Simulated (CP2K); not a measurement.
**C3H2F4 (2,3,3,3-tetrafluoropropene): GFN2-xTB**

What is the energy change on altering one bond length of C3H2F4 (2,3,3,3-tetrafluoropropene) at GFN2-xTB? 

The results are computed with CP2K 2026.2.

4 further runs of the same task are left out: 4 set aside as unsound or not needed. Runs told in other sessions of the task aren't counted.

## (1) The structure to begin with

C3H2F4 has 9 atoms, charge 0, and is taken as a singlet. SMILES: `C=C(F)C(F)(F)F`. Geometry: relaxed at PBE0-D4/def2-TZVP.

Bond lengths: C1–C2 1.315 Å, C2–F3 1.331 Å, C2–C4 1.505 Å, C4–F5 1.335 Å, C4–F6 1.332 Å, C4–F7 1.335 Å, C1–H8 1.082 Å, C1–H9 1.079 Å. Some angles: C1–C2–F3 123.0°, C1–C2–C4 125.9°, F3–C2–C4 111.1°, C2–C4–F5 110.9°, C2–C4–F6 111.2°, C2–C4–F7 110.9°, F5–C4–F6 108.1°, F5–C4–F7 107.4°, F6–C4–F7 108.1°, C2–C1–H8 120.5°.

## (2) A single-point energy at GFN2-xTB

molecule.inp

```
&GLOBAL
    PROJECT_NAME molecule
    RUN_TYPE ENERGY
    PRINT_LEVEL MEDIUM
&END GLOBAL
&FORCE_EVAL
    METHOD Quickstep
    &DFT
        CHARGE 0
        MULTIPLICITY 1
        &QS
            METHOD XTB
            EPS_DEFAULT 1.0E-10
            &XTB
                GFN_TYPE TBLITE
                &TBLITE
                    METHOD GFN2
                &END TBLITE
                CHECK_ATOMIC_CHARGES F
            &END XTB
        &END QS
        &POISSON
            PERIODIC NONE
            POISSON_SOLVER ANALYTIC
        &END POISSON
        &SCF
            SCF_GUESS ATOMIC
            EPS_SCF 1.0E-06
            MAX_SCF 150
            ADDED_MOS 2
            &DIAGONALIZATION
                ALGORITHM STANDARD
            &END DIAGONALIZATION
            &MIXING
                METHOD DIRECT_P_MIXING
                ALPHA 0.4
            &END MIXING
        &END SCF
        &PRINT
            &MOMENTS
                PERIODIC F
                REFERENCE COM
                MAX_MOMENT 1
            &END MOMENTS
            &MO ON
                ENERGIES T
                OCCUPATION_NUMBERS T
                NDIGITS 6
                &EACH
                    QS_SCF 0
                &END EACH
                ADD_LAST NUMERIC
            &END MO
            &HIRSHFELD OFF
            &END HIRSHFELD
        &END PRINT
    &END DFT
    &SUBSYS
        &CELL
            ABC [angstrom] 18.1 19.7 19.4
            PERIODIC NONE
        &END CELL
        &COORD
            C      0.141300    -0.942200     1.073600
            C     -0.034700    -0.525700    -0.161700
            F     -0.225800    -1.353100    -1.186000
            C     -0.050500     0.909300    -0.615200
            F     -1.218900     1.216800    -1.184200
            F      0.143300     1.739700     0.407600
            F      0.905600     1.134000    -1.519800
            H      0.136100    -1.999400     1.302000
            H      0.292200    -0.225700     1.866800
        &END COORD
        &TOPOLOGY
            &CENTER_COORDINATES
            &END CENTER_COORDINATES
        &END TOPOLOGY
    &END SUBSYS
&END FORCE_EVAL
```

The run is started by

```
OMP_NUM_THREADS=1 cp2k.psmp molecule.inp > molecule.out
```

Standard output:

```text
CP2K| version string:                                       CP2K version 2026.2
[...]
 GLOBAL| Method name                                                        CP2K
[...]
 GLOBAL| Run type                                                         ENERGY
[...]
                             - Atoms:                                          9
[...]
                             - Spherical basis functions:                     30
[...]
 Number of electrons:                                                         42
[...]
  *** SCF run converged in    12 steps ***
[...]
  Fermi energy:                                                -0.31330640977333
[...]
 TB_DIPOLE| Moment [Debye]          0.34312100      -1.52844174       2.57501924
 TB_DIPOLE| Derivative [a.u.]       0.00000000       0.00000000       0.00000000
[...]
 ENERGY| Total FORCE_EVAL ( QS ) energy [hartree]            -26.338309510492689
[...]
```

It took 0.3 s on 1 thread of Arm Neoverse V1, shared host; peak memory 0.29 GiB.

## (3) The distorted shape at the same level

run.inp

```
&global
   project run
   run_type ENERGY
   print_level MEDIUM
&end global
&force_eval
   method QS
   &dft
      charge 0
      multiplicity 1
      &qs
         method XTB
         eps_default 1.0E-10
         &xtb
            gfn_type TBLITE
            &tblite
               method GFN2
            &end tblite
            check_atomic_charges F
         &end xtb
      &end qs
      &poisson
         periodic NONE
         poisson_solver ANALYTIC
      &end poisson
      &scf
         scf_guess ATOMIC
         eps_scf 1.0E-06
         max_scf 150
         added_mos 2
         &diagonalization
            algorithm STANDARD
         &end diagonalization
         &mixing
            method DIRECT_P_MIXING
            alpha 0.4
         &end mixing
      &end scf
      ! extra output
      &print
         &moments
            periodic F
            reference COM
            max_moment 1
         &end moments
         &mo ON
            energies T
            occupation_numbers T
            ndigits 6
            &each
               qs_scf 0
            &end each
            add_last NUMERIC
         &end mo
         &hirshfeld OFF
         &end hirshfeld
      &end print
   &end dft
   &subsys
      &cell
         abc [angstrom] 18.1 20.2 19.5
         periodic NONE
      &end cell
      &coord
         C      0.146039    -1.372654     1.209635
         C     -0.029961    -0.956154    -0.025665
         F     -0.221061    -1.783554    -1.049965
         C     -0.050500     0.909300    -0.615200
         F     -1.218900     1.216800    -1.184200
         F      0.143300     1.739700     0.407600
         F      0.905600     1.134000    -1.519800
         H      0.140839    -2.429854     1.438035
         H      0.296939    -0.656154     2.002835
      &end coord
      &topology
         &center_coordinates
         &end center_coordinates
      &end topology
   &end subsys
&end force_eval
```

The run is started by

```
OMP_NUM_THREADS=1 cp2k.psmp -i run.inp > run.out 2>&1
```

Standard output:

```text
CP2K| version string:                                       CP2K version 2026.2
[...]
 GLOBAL| Method name                                                        CP2K
[...]
 GLOBAL| Run type                                                         ENERGY
[...]
                             - Atoms:                                          9
[...]
                             - Spherical basis functions:                     30
[...]
 Number of electrons:                                                         42
[...]
  *** SCF run converged in    14 steps ***
[...]
  Fermi energy:                                                -0.30127878627528
[...]
 TB_DIPOLE| Moment [Debye]          0.32614598      -1.80615505       2.53414281
 TB_DIPOLE| Derivative [a.u.]       0.00000000       0.00000000       0.00000000
[...]
 ENERGY| Total FORCE_EVAL ( QS ) energy [hartree]            -26.288324917697633
[...]
```

Run time: 0.3 s. Hardware: 1 thread of Arm Neoverse V1, shared host; peak memory 0.29 GiB.

## (4) Results

Level: GFN2-xTB.

```
                                                         quantity          value
                                        first shape: total energy   -26.33831 Eh
           first shape: dipole moment (from atomic charges alone)         3.01 D
                                         first shape: HOMO energy      -12.91 eV
                                         first shape: LUMO energy       -7.65 eV
                                       first shape: HOMO–LUMO gap        5.26 eV
                                   first shape: dispersion energy  -11.82 kJ/mol
                                    distorted shape: total energy   -26.28832 Eh
       distorted shape: dipole moment (from atomic charges alone)         3.13 D
                                     distorted shape: HOMO energy      -12.65 eV
                                     distorted shape: LUMO energy       -7.32 eV
                                   distorted shape: HOMO–LUMO gap        5.33 eV
                               distorted shape: dispersion energy  -11.32 kJ/mol
energy change with the C2–C4 bond stretched from 1.505 to 1.956 Å       1.360 eV
```

With the C2–C4 bond stretched from 1.505 to 1.956 Å the energy rises by 1.36 eV (31 kcal/mol). The first shape isn't relaxed at this level, so the change isn't measured from a minimum. The dipole (first shape) comes from point charges on the atoms alone, without atomic dipoles, so it is partial. The dipole (distorted shape) comes from point charges on the atoms alone, without atomic dipoles, so it is partial.
